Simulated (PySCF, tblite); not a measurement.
# C2H6Si2: bond homolysis, part 3 of 4

tblite 0.8.0 and PySCF 2.14.0. Atoms count from 0. Earlier steps stand in the parts before.

## 18. Single point (C₂H₆Si₂): M06-2X/def2-SVP

Geometry: PBE0-D3(BJ)/def2-SVP.

The job: settings as JSON, then the geometry in Å.

```
{"job": {"kind": "sp", "xc": "M06-2X", "basis": "def2-SVP", "grid": 3, "scf": {"damp": 0.5}}, "charge": 0, "multiplicity": 1}
Si     2.417511    -0.392560     0.218742
C      0.606177    -0.096600     0.249080
C     -0.602081     0.100214     0.269545
Si    -2.413605     0.395293     0.297234
H      2.720184    -1.680301     0.907489
H      2.883646    -0.461077    -1.196312
H      3.113310     0.724812     0.919837
H     -3.015790    -0.106220    -0.971672
H     -2.674808     1.857534     0.430824
H     -3.015113    -0.327093     1.455079
```

The program printed:

```text
damping 0.50 in the first 6 cycles
final grid: 125448 points
cycle   1  E = -658.3961562776  dE =  5.782e-02  |g| = 2.758e-01  |ddm| = 3.061e+00
cycle   2  E = -658.4179689000  dE = -2.181e-02  |g| = 8.645e-02  |ddm| = 2.852e-01
cycle   3  E = -658.4204126394  dE = -2.444e-03  |g| = 4.660e-02  |ddm| = 8.044e-02
cycle   4  E = -658.4211675176  dE = -7.549e-04  |g| = 2.681e-02  |ddm| = 4.764e-02
cycle   5  E = -658.4214283361  dE = -2.608e-04  |g| = 1.580e-02  |ddm| = 2.877e-02
cycle   6  E = -658.4215687573  dE = -1.404e-04  |g| = 3.211e-03  |ddm| = 3.458e-02
cycle   7  E = -658.4215754426  dE = -6.685e-06  |g| = 7.627e-04  |ddm| = 7.560e-03
cycle   8  E = -658.4215758440  dE = -4.014e-07  |g| = 1.223e-04  |ddm| = 2.323e-03
cycle   9  E = -658.4215758497  dE = -5.698e-09  |g| = 2.651e-05  |ddm| = 2.046e-04
converged SCF energy = -658.4215758497
```

It took 5.5 s on 1 thread of Arm Neoverse V1, shared host.

## 19. Single point (C₂H₅Si₂ radical): M06-2X/def2-SVP

Geometry: PBE0-D3(BJ)/def2-SVP.

The job: settings as JSON, then the geometry in Å.

```
{"job": {"kind": "sp", "xc": "M06-2X", "basis": "def2-SVP", "grid": 3, "scf": {"damp": 0.5}}, "charge": 0, "multiplicity": 2}
Si     2.374390    -0.425035     0.202862
C      0.609648    -0.017279     0.190974
C     -0.605386     0.166577     0.235178
Si    -2.415842     0.457408     0.287814
H      2.905260    -0.651518    -1.171846
H      3.173802     0.571113     0.971925
H     -3.030331    -0.046713    -0.974118
H     -2.680818     1.918732     0.426400
H     -3.002244    -0.266433     1.453067
```

The program printed:

```text
damping 0.50 in the first 6 cycles
final grid: 115640 points
cycle   1  E = -657.7433079961  dE =  1.359e-01  |g| = 2.089e-01  |ddm| = 2.157e+00
cycle   2  E = -657.7721788116  dE = -2.887e-02  |g| = 6.693e-02  |ddm| = 2.709e-01
cycle   3  E = -657.7761135405  dE = -3.935e-03  |g| = 3.825e-02  |ddm| = 7.439e-02
cycle   4  E = -657.7774954050  dE = -1.382e-03  |g| = 2.334e-02  |ddm| = 4.546e-02
cycle   5  E = -657.7780661659  dE = -5.708e-04  |g| = 1.485e-02  |ddm| = 2.900e-02
cycle   6  E = -657.7784599448  dE = -3.938e-04  |g| = 5.266e-03  |ddm| = 3.810e-02
cycle   7  E = -657.7785078151  dE = -4.787e-05  |g| = 4.549e-03  |ddm| = 1.446e-02
cycle   8  E = -657.7785193522  dE = -1.154e-05  |g| = 2.886e-03  |ddm| = 6.072e-03
cycle   9  E = -657.7785281664  dE = -8.814e-06  |g| = 2.729e-04  |ddm| = 6.302e-03
cycle  10  E = -657.7785283872  dE = -2.208e-07  |g| = 1.078e-04  |ddm| = 1.120e-03
cycle  11  E = -657.7785284140  dE = -2.686e-08  |g| = 5.069e-05  |ddm| = 2.867e-04
cycle  12  E = -657.7785284234  dE = -9.353e-09  |g| = 3.108e-05  |ddm| = 1.748e-04
converged SCF energy = -657.7785284234
```

Wall time 11 s (1 thread of Arm Neoverse V1, shared host).

## 20. Single point (H radical): M06-2X/def2-SVP

Geometry: atom.

The job: settings as JSON, then the geometry in Å.

```
{"job": {"kind": "sp", "xc": "M06-2X", "basis": "def2-SVP", "grid": 3, "scf": {"damp": 0.5}}, "charge": 0, "multiplicity": 2}
H      0.000000     0.000000     0.000000
```

The program printed:

```text
damping 0.50 in the first 6 cycles
final grid: 9808 points
cycle   1  E = -0.4929212142  dE = -9.617e-02  |g| = 5.796e-02  |ddm| = 4.732e-01
cycle   2  E = -0.4962073889  dE = -3.286e-03  |g| = 3.039e-02  |ddm| = 7.232e-02
cycle   3  E = -0.4970842029  dE = -8.768e-04  |g| = 1.638e-02  |ddm| = 3.637e-02
cycle   4  E = -0.4973350576  dE = -2.509e-04  |g| = 8.995e-03  |ddm| = 1.920e-02
cycle   5  E = -0.4974100555  dE = -7.500e-05  |g| = 4.992e-03  |ddm| = 1.042e-02
cycle   6  E = -0.4974429733  dE = -3.292e-05  |g| = 6.138e-04  |ddm| = 1.143e-02
cycle   7  E = -0.4974434712  dE = -4.979e-07  |g| = 7.672e-05  |ddm| = 1.404e-03
cycle   8  E = -0.4974434791  dE = -7.904e-09  |g| = 2.429e-08  |ddm| = 2.005e-04
converged SCF energy = -0.4974434791
```

Wall time 0.14 s (1 thread of Arm Neoverse V1, shared host).

## 21. Single point (SiH₃ radical): M06-2X/def2-SVP

Geometry: PBE0-D3(BJ)/def2-SVP.

The job: settings as JSON, then the geometry in Å.

```
{"job": {"kind": "sp", "xc": "M06-2X", "basis": "def2-SVP", "grid": 3, "scf": {"damp": 0.5}}, "charge": 0, "multiplicity": 2}
Si     2.455703    -0.394456     0.202989
H      2.701056    -1.686288     0.912493
H      2.891878    -0.466320    -1.224250
H      3.106922     0.747516     0.913024
```

The program printed:

```text
damping 0.50 in the first 6 cycles
final grid: 48608 points
cycle   1  E = -291.1002979916  dE = -2.419e-01  |g| = 7.925e-02  |ddm| = 1.167e+00
cycle   2  E = -291.1052563229  dE = -4.958e-03  |g| = 3.947e-02  |ddm| = 7.678e-02
cycle   3  E = -291.1065932636  dE = -1.337e-03  |g| = 2.305e-02  |ddm| = 3.744e-02
cycle   4  E = -291.1070804928  dE = -4.872e-04  |g| = 1.417e-02  |ddm| = 2.337e-02
cycle   5  E = -291.1072737427  dE = -1.932e-04  |g| = 8.905e-03  |ddm| = 1.519e-02
cycle   6  E = -291.1073976122  dE = -1.239e-04  |g| = 2.690e-03  |ddm| = 1.976e-02
cycle   7  E = -291.1074105654  dE = -1.295e-05  |g| = 1.021e-03  |ddm| = 6.547e-03
cycle   8  E = -291.1074129482  dE = -2.383e-06  |g| = 1.837e-04  |ddm| = 3.587e-03
cycle   9  E = -291.1074130201  dE = -7.196e-08  |g| = 5.645e-05  |ddm| = 5.793e-04
cycle  10  E = -291.1074130252  dE = -5.031e-09  |g| = 1.125e-05  |ddm| = 1.618e-04
converged SCF energy = -291.1074130252
```

Run time: 1.7 s. Hardware: 1 thread of Arm Neoverse V1, shared host.

## 22. Single point (C₂H₃Si radical): M06-2X/def2-SVP

Geometry: PBE0-D3(BJ)/def2-SVP.

The job: settings as JSON, then the geometry in Å.

```
{"job": {"kind": "sp", "xc": "M06-2X", "basis": "def2-SVP", "grid": 3, "scf": {"damp": 0.5}}, "charge": 0, "multiplicity": 2}
C      0.607295    -0.088959     0.269294
C     -0.599828     0.105592     0.278615
Si    -2.414573     0.396113     0.282826
H     -2.990206    -0.101877    -0.998824
H     -2.673661     1.857516     0.420570
H     -3.022114    -0.336764     1.429845
```

The program printed:

```text
damping 0.50 in the first 6 cycles
final grid: 76840 points
cycle   1  E = -367.0798010747  dE =  1.299e-01  |g| = 1.943e-01  |ddm| = 1.762e+00
cycle   2  E = -367.1029726912  dE = -2.317e-02  |g| = 8.982e-02  |ddm| = 3.027e-01
cycle   3  E = -367.1096860117  dE = -6.713e-03  |g| = 5.554e-02  |ddm| = 1.259e-01
cycle   4  E = -367.1123501667  dE = -2.664e-03  |g| = 3.212e-02  |ddm| = 9.042e-02
cycle   5  E = -367.1134455297  dE = -1.095e-03  |g| = 2.064e-02  |ddm| = 5.002e-02
cycle   6  E = -367.1142034710  dE = -7.579e-04  |g| = 1.490e-02  |ddm| = 7.403e-02
cycle   7  E = -367.1142768380  dE = -7.337e-05  |g| = 2.119e-02  |ddm| = 3.895e-02
cycle   8  E = -367.1145348261  dE = -2.580e-04  |g| = 5.230e-03  |ddm| = 1.769e-02
cycle   9  E = -367.1146496048  dE = -1.148e-04  |g| = 2.209e-03  |ddm| = 2.181e-02
cycle  10  E = -367.1146768825  dE = -2.728e-05  |g| = 8.220e-04  |ddm| = 1.466e-02
cycle  11  E = -367.1146781101  dE = -1.228e-06  |g| = 1.512e-04  |ddm| = 3.958e-03
cycle  12  E = -367.1146781597  dE = -4.961e-08  |g| = 7.850e-05  |ddm| = 3.943e-04
cycle  13  E = -367.1146781931  dE = -3.340e-08  |g| = 5.330e-05  |ddm| = 3.064e-04
cycle  14  E = -367.1146782251  dE = -3.194e-08  |g| = 3.331e-05  |ddm| = 4.036e-04
cycle  15  E = -367.1146782431  dE = -1.805e-08  |g| = 1.086e-05  |ddm| = 4.727e-04
cycle  16  E = -367.1146782445  dE = -1.391e-09  |g| = 2.024e-06  |ddm| = 1.582e-04
converged SCF energy = -367.1146782445
```

Run time: 7.1 s. Hardware: 1 thread of Arm Neoverse V1, shared host.

## 23. Bond homolysis: M06-2X/def2-SVP

This step combines the energies above: geometries from PBE0-D3(BJ)/def2-SVP, zero-point and thermal terms from PBE0-D3(BJ)/def2-SVP.

The job: settings as JSON, then the geometry in Å.

```
{"job": {"kind": "bd", "cap": 8, "geom": {"xc": "PBE0", "basis": "def2-SVP", "d3": "d3bj", "grid": 1}, "hess": 1, "level": {"xc": "M06-2X", "basis": "def2-SVP", "grid": 3, "scf": {"damp": 0.5}}}, "charge": 0, "multiplicity": 1}
Si     2.417511    -0.392560     0.218742
C      0.606177    -0.096600     0.249080
C     -0.602081     0.100214     0.269545
Si    -2.413605     0.395293     0.297234
H      2.720184    -1.680301     0.907489
H      2.883646    -0.461077    -1.196312
H      3.113310     0.724812     0.919837
H     -3.015790    -0.106220    -0.971672
H     -2.674808     1.857534     0.430824
H     -3.015113    -0.327093     1.455079
```

Output (the driver's rows laid out field by field):

```text
homolysis bond by bond, M06-2X/def2-SVP // PBE0-D3(BJ)/def2-SVP

row 1
  atoms                   0 4
  elements                Si H
  length                  1.4914
  fragments               formula C2H5Si2, charge 0, multiplicity 2, smiles [SiH2]C#C[SiH3], kept yes, pieces 1, point_group C1, largest_spin Si 0.926; formula H, charge 0, multiplicity 2, smiles [H], kept yes, pieces 1
  electronic              382.28
  zero_kelvin             356.65
  enthalpy                362.66
  free_energy             322.08

row 2
  atoms                   0 1
  elements                Si C
  length                  1.8356
  fragments               formula H3Si, charge 0, multiplicity 2, smiles [SiH3], kept yes, pieces 1, point_group C3v, largest_spin Si 1.011; formula C2H3Si, charge 0, multiplicity 2, smiles [C]#C[SiH3], kept yes, pieces 1, point_group C3v, largest_spin C 1.193
  electronic              523.75
  zero_kelvin             507.03
  enthalpy                510.59
  free_energy             462.53
```

Wall time 26 s (1 thread of Arm Neoverse V1, shared host).

Dissociation energies (kJ/mol, gas phase, 298 K for the thermal columns):

```csv
bond,fragments,electronic,enthalpy,free energy
Si0–H4,[SiH2]C#C[SiH3] + [H],382.3,362.7,322.1
Si0–C1,[SiH3] + [C]#C[SiH3],523.8,510.6,462.5
```

## 24. Single point (C2H6Si2): M06-L/6-31+G*

Geometry: PBE0-D3(BJ)/def2-SVP.

The job, as its differences from that of step 23:

```diff
@@ -1,2 +1,2 @@
-{"job": {"kind": "bd", "cap": 8, "geom": {"xc": "PBE0", "basis": "def2-SVP", "d3": "d3bj", "grid": 1}, "hess": 1, "level": {"xc": "M06-2X", "basis": "def2-SVP", "grid": 3, "scf": {"damp": 0.5}}}, "charge": 0, "multiplicity": 1}
+{"job": {"kind": "sp", "xc": "M06-L", "basis": "6-31+G*", "grid": 3}, "charge": 0, "multiplicity": 1}
 Si     2.417511    -0.392560     0.218742
```

The program printed:

```text
coarse grid: 38016 points
cycle   1  E = -658.6546134239  dE = -1.237e-02  |g| = 3.849e-01  |ddm| = 7.446e+00
cycle   2  E = -658.6158165107  dE =  3.880e-02  |g| = 5.083e-01  |ddm| = 1.613e+01
cycle   3  E = -658.6971425753  dE = -8.133e-02  |g| = 4.102e-02  |ddm| = 1.299e+00
cycle   4  E = -658.6977742226  dE = -6.316e-04  |g| = 1.218e-02  |ddm| = 2.445e-01
cycle   5  E = -658.6978268090  dE = -5.259e-05  |g| = 1.859e-03  |ddm| = 7.240e-01
cycle   6  E = -658.6978278759  dE = -1.067e-06  |g| = 7.807e-04  |ddm| = 1.079e-01
final grid: 125448 points
cycle   7  E = -658.6996646691  dE = -2.834e-06  |g| = 2.560e-03  |ddm| = 2.980e-01
cycle   8  E = -658.6996520134  dE =  1.266e-05  |g| = 7.261e-03  |ddm| = 6.648e-02
cycle   9  E = -658.6996663798  dE = -1.437e-05  |g| = 7.602e-04  |ddm| = 1.743e-02
cycle  10  E = -658.6996665476  dE = -1.678e-07  |g| = 1.325e-04  |ddm| = 1.893e-02
cycle  11  E = -658.6996665525  dE = -4.883e-09  |g| = 3.316e-05  |ddm| = 2.040e-03
converged SCF energy = -658.6996665525
```

Run time: 8.3 s. Hardware: 1 thread of Arm Neoverse V1, shared host.

## 25. Single point (C₂H₅Si₂ radical): M06-L/6-31+G*

Geometry: PBE0-D3(BJ)/def2-SVP.

The job: settings as JSON, then the geometry in Å.

```
{"job": {"kind": "sp", "xc": "M06-L", "basis": "6-31+G*", "grid": 3}, "charge": 0, "multiplicity": 2}
Si     2.374390    -0.425035     0.202862
C      0.609648    -0.017279     0.190974
C     -0.605386     0.166577     0.235178
Si    -2.415842     0.457408     0.287814
H      2.905260    -0.651518    -1.171846
H      3.173802     0.571113     0.971925
H     -3.030331    -0.046713    -0.974118
H     -2.680818     1.918732     0.426400
H     -3.002244    -0.266433     1.453067
```

The program printed:

```text
coarse grid: 35544 points
cycle   1  E = -657.9853182342  dE =  9.174e-02  |g| = 3.070e-01  |ddm| = 9.179e+00
cycle   2  E = -657.7377349061  dE =  2.476e-01  |g| = 6.344e-01  |ddm| = 1.065e+01
cycle   3  E = -658.0372302679  dE = -2.995e-01  |g| = 1.214e-01  |ddm| = 6.488e+00
cycle   4  E = -658.0395986713  dE = -2.368e-03  |g| = 1.206e-01  |ddm| = 9.273e-01
cycle   5  E = -658.0475851796  dE = -7.987e-03  |g| = 1.403e-02  |ddm| = 3.600e-01
cycle   6  E = -658.0477567536  dE = -1.716e-04  |g| = 4.073e-03  |ddm| = 3.110e-01
cycle   7  E = -658.0477783852  dE = -2.163e-05  |g| = 1.818e-03  |ddm| = 2.609e-01
cycle   8  E = -658.0477830745  dE = -4.689e-06  |g| = 5.759e-04  |ddm| = 4.400e-02
final grid: 115640 points
cycle   9  E = -658.0497458360  dE = -4.182e-06  |g| = 9.020e-04  |ddm| = 1.408e-01
cycle  10  E = -658.0497444308  dE =  1.405e-06  |g| = 1.913e-03  |ddm| = 4.591e-02
cycle  11  E = -658.0497464016  dE = -1.971e-06  |g| = 5.535e-04  |ddm| = 1.276e-02
cycle  12  E = -658.0497466037  dE = -2.021e-07  |g| = 1.353e-04  |ddm| = 8.549e-03
cycle  13  E = -658.0497466545  dE = -5.075e-08  |g| = 9.109e-05  |ddm| = 1.685e-03
cycle  14  E = -658.0497466807  dE = -2.626e-08  |g| = 6.470e-05  |ddm| = 2.067e-03
cycle  15  E = -658.0497466866  dE = -5.894e-09  |g| = 1.225e-05  |ddm| = 1.343e-03
converged SCF energy = -658.0497466866
```

It took 14 s on 1 thread of Arm Neoverse V1, shared host.

## 26. Single point (H radical): M06-L/6-31+G*

Geometry: atom.

The job: settings as JSON, then the geometry in Å.

```
{"job": {"kind": "sp", "xc": "M06-L", "basis": "6-31+G*", "grid": 3}, "charge": 0, "multiplicity": 2}
H      0.000000     0.000000     0.000000
```

The program printed:

```text
coarse grid: 2472 points
cycle   1  E = -0.5007373061  dE = -6.240e-02  |g| = 3.297e-02  |ddm| = 4.831e-01
cycle   2  E = -0.5018762783  dE = -1.139e-03  |g| = 1.518e-03  |ddm| = 6.491e-02
cycle   3  E = -0.5018787225  dE = -2.444e-06  |g| = 6.589e-06  |ddm| = 3.110e-03
final grid: 9808 points
cycle   4  E = -0.5018784655  dE = -3.737e-11  |g| = 3.000e-07  |ddm| = 1.161e-05
converged SCF energy = -0.5018784655
```

Wall time 0.07 s (1 thread of Arm Neoverse V1, shared host).

## 27. Single point (SiH₃ radical): M06-L/6-31+G*

Geometry: PBE0-D3(BJ)/def2-SVP.

The job: settings as JSON, then the geometry in Å.

```
{"job": {"kind": "sp", "xc": "M06-L", "basis": "6-31+G*", "grid": 3}, "charge": 0, "multiplicity": 2}
Si     2.455703    -0.394456     0.202989
H      2.701056    -1.686288     0.912493
H      2.891878    -0.466320    -1.224250
H      3.106922     0.747516     0.913024
```

The program printed:

```text
coarse grid: 13832 points
cycle   1  E = -291.1990036223  dE = -2.044e-01  |g| = 7.503e-02  |ddm| = 1.129e+00
cycle   2  E = -291.2027978637  dE = -3.794e-03  |g| = 3.205e-02  |ddm| = 1.319e-01
cycle   3  E = -291.2035900908  dE = -7.922e-04  |g| = 1.320e-02  |ddm| = 5.962e-02
cycle   4  E = -291.2037218839  dE = -1.318e-04  |g| = 2.134e-03  |ddm| = 2.362e-02
cycle   5  E = -291.2037262767  dE = -4.393e-06  |g| = 6.254e-04  |ddm| = 7.128e-03
final grid: 48608 points
cycle   6  E = -291.2048779926  dE = -1.776e-06  |g| = 4.915e-04  |ddm| = 3.487e-03
cycle   7  E = -291.2048781091  dE = -1.165e-07  |g| = 3.253e-04  |ddm| = 1.222e-03
cycle   8  E = -291.2048781838  dE = -7.469e-08  |g| = 4.033e-05  |ddm| = 6.227e-04
cycle   9  E = -291.2048781854  dE = -1.548e-09  |g| = 1.431e-05  |ddm| = 1.217e-04
converged SCF energy = -291.2048781854
```

Wall time 1.1 s (1 thread of Arm Neoverse V1, shared host).

## 28. Single point (C2H3Si radical): M06-L/6-31+G*

Geometry: PBE0-D3(BJ)/def2-SVP.

The job: settings as JSON, then the geometry in Å.

```
{"job": {"kind": "sp", "xc": "M06-L", "basis": "6-31+G*", "grid": 3}, "charge": 0, "multiplicity": 2}
C      0.607295    -0.088959     0.269294
C     -0.599828     0.105592     0.278615
Si    -2.414573     0.396113     0.282826
H     -2.990206    -0.101877    -0.998824
H     -2.673661     1.857516     0.420570
H     -3.022114    -0.336764     1.429845
```

The program printed:

```text
coarse grid: 24192 points
cycle   1  E = -367.2517436591  dE =  1.180e-01  |g| = 2.821e-01  |ddm| = 1.871e+00
cycle   2  E = -367.1190488554  dE =  1.327e-01  |g| = 5.563e-01  |ddm| = 3.005e+00
cycle   3  E = -367.2727410917  dE = -1.537e-01  |g| = 1.997e-01  |ddm| = 1.234e+00
cycle   4  E = -367.2970459936  dE = -2.430e-02  |g| = 2.268e-02  |ddm| = 3.229e-01
cycle   5  E = -367.2976372099  dE = -5.912e-04  |g| = 7.898e-03  |ddm| = 1.375e-01
cycle   6  E = -367.2977664659  dE = -1.293e-04  |g| = 4.680e-03  |ddm| = 3.628e-02
cycle   7  E = -367.2978516228  dE = -8.516e-05  |g| = 2.012e-03  |ddm| = 3.342e-02
cycle   8  E = -367.2978614141  dE = -9.791e-06  |g| = 6.266e-04  |ddm| = 2.260e-02
final grid: 76840 points
cycle   9  E = -367.2987326537  dE = -5.408e-06  |g| = 1.004e-03  |ddm| = 4.845e-02
cycle  10  E = -367.2987313475  dE =  1.306e-06  |g| = 2.264e-03  |ddm| = 8.765e-03
cycle  11  E = -367.2987342058  dE = -2.858e-06  |g| = 4.875e-04  |ddm| = 3.334e-03
cycle  12  E = -367.2987347018  dE = -4.960e-07  |g| = 3.020e-04  |ddm| = 4.009e-03
cycle  13  E = -367.2987350918  dE = -3.900e-07  |g| = 1.225e-04  |ddm| = 3.462e-03
cycle  14  E = -367.2987351533  dE = -6.153e-08  |g| = 4.372e-05  |ddm| = 1.530e-03
cycle  15  E = -367.2987351548  dE = -1.474e-09  |g| = 1.667e-05  |ddm| = 3.837e-04
converged SCF energy = -367.2987351548
```

It took 6.5 s on 1 thread of Arm Neoverse V1, shared host.

## 29. Bond homolysis: M06-L/6-31+G*

This step combines the energies above: geometries from PBE0-D3(BJ)/def2-SVP, zero-point and thermal terms from PBE0-D3(BJ)/def2-SVP.

The job: settings as JSON, then the geometry in Å.

```
{"job": {"kind": "bd", "cap": 8, "geom": {"xc": "PBE0", "basis": "def2-SVP", "d3": "d3bj", "grid": 1}, "hess": 1, "level": {"xc": "M06-L", "basis": "6-31+G*", "grid": 3}}, "charge": 0, "multiplicity": 1}
Si     2.417511    -0.392560     0.218742
C      0.606177    -0.096600     0.249080
C     -0.602081     0.100214     0.269545
Si    -2.413605     0.395293     0.297234
H      2.720184    -1.680301     0.907489
H      2.883646    -0.461077    -1.196312
H      3.113310     0.724812     0.919837
H     -3.015790    -0.106220    -0.971672
H     -2.674808     1.857534     0.430824
H     -3.015113    -0.327093     1.455079
```

Output (the driver's rows laid out field by field):

```text
homolysis bond by bond, M06-L/6-31+G* // PBE0-D3(BJ)/def2-SVP

row 1
  atoms                   0 4
  elements                Si H
  length                  1.4914
  fragments               formula C2H5Si2, charge 0, multiplicity 2, smiles [SiH2]C#C[SiH3], kept yes, pieces 1, point_group C1, largest_spin Si 0.905; formula H, charge 0, multiplicity 2, smiles [H], kept yes, pieces 1
  electronic              388.68
  zero_kelvin             363.05
  enthalpy                369.06
  free_energy             328.48

row 2
  atoms                   0 1
  elements                Si C
  length                  1.8356
  fragments               formula H3Si, charge 0, multiplicity 2, smiles [SiH3], kept yes, pieces 1, point_group C3v, largest_spin Si 1.028; formula C2H3Si, charge 0, multiplicity 2, smiles [C]#C[SiH3], kept yes, pieces 1, point_group C3v, largest_spin C 1.222
  electronic              514.74
  zero_kelvin             498.03
  enthalpy                501.58
  free_energy             453.53
```

Run time: 31 s. Hardware: 1 thread of Arm Neoverse V1, shared host.

Dissociation energies (kJ/mol, gas phase, 298 K for the thermal columns):

```
  bond              fragments  electronic  enthalpy  free energy
Si0–H4  [SiH2]C#C[SiH3] + [H]       388.7     369.1        328.5
Si0–C1   [SiH3] + [C]#C[SiH3]       514.7     501.6        453.5
```

## 30. Single point (C2H6Si2): r2SCAN-D3(BJ)/def2-TZVP

Geometry: PBE0-D3(BJ)/def2-SVP.

The job, as its differences from that of step 29:

```diff
@@ -1,2 +1,2 @@
-{"job": {"kind": "bd", "cap": 8, "geom": {"xc": "PBE0", "basis": "def2-SVP", "d3": "d3bj", "grid": 1}, "hess": 1, "level": {"xc": "M06-L", "basis": "6-31+G*", "grid": 3}}, "charge": 0, "multiplicity": 1}
+{"job": {"kind": "sp", "xc": "r2SCAN", "basis": "def2-TZVP", "d3": "d3bj", "grid": 1, "scf": {"conv": 1e-06}}, "charge": 0, "multiplicity": 1}
 Si     2.417511    -0.392560     0.218742
```

The program printed:

```text
final grid: 38016 points
cycle   1  E = -658.6462069351  dE = -2.548e-02  |g| = 4.060e-01  |ddm| = 2.912e+00
cycle   2  E = -658.6067195440  dE =  3.949e-02  |g| = 5.258e-01  |ddm| = 6.518e-01
cycle   3  E = -658.6862778842  dE = -7.956e-02  |g| = 5.677e-02  |ddm| = 4.586e-01
cycle   4  E = -658.6874528677  dE = -1.175e-03  |g| = 1.230e-02  |ddm| = 8.060e-02
cycle   5  E = -658.6875044730  dE = -5.161e-05  |g| = 2.224e-03  |ddm| = 2.463e-02
cycle   6  E = -658.6875061063  dE = -1.633e-06  |g| = 7.274e-04  |ddm| = 3.918e-03
cycle   7  E = -658.6875060955  dE =  1.078e-08  |g| = 7.480e-04  |ddm| = 9.816e-04
converged SCF energy = -658.6875060955
```

Run time: 7.1 s. Hardware: 1 thread of Arm Neoverse V1, shared host.

(Continued in part 4 of 4.)
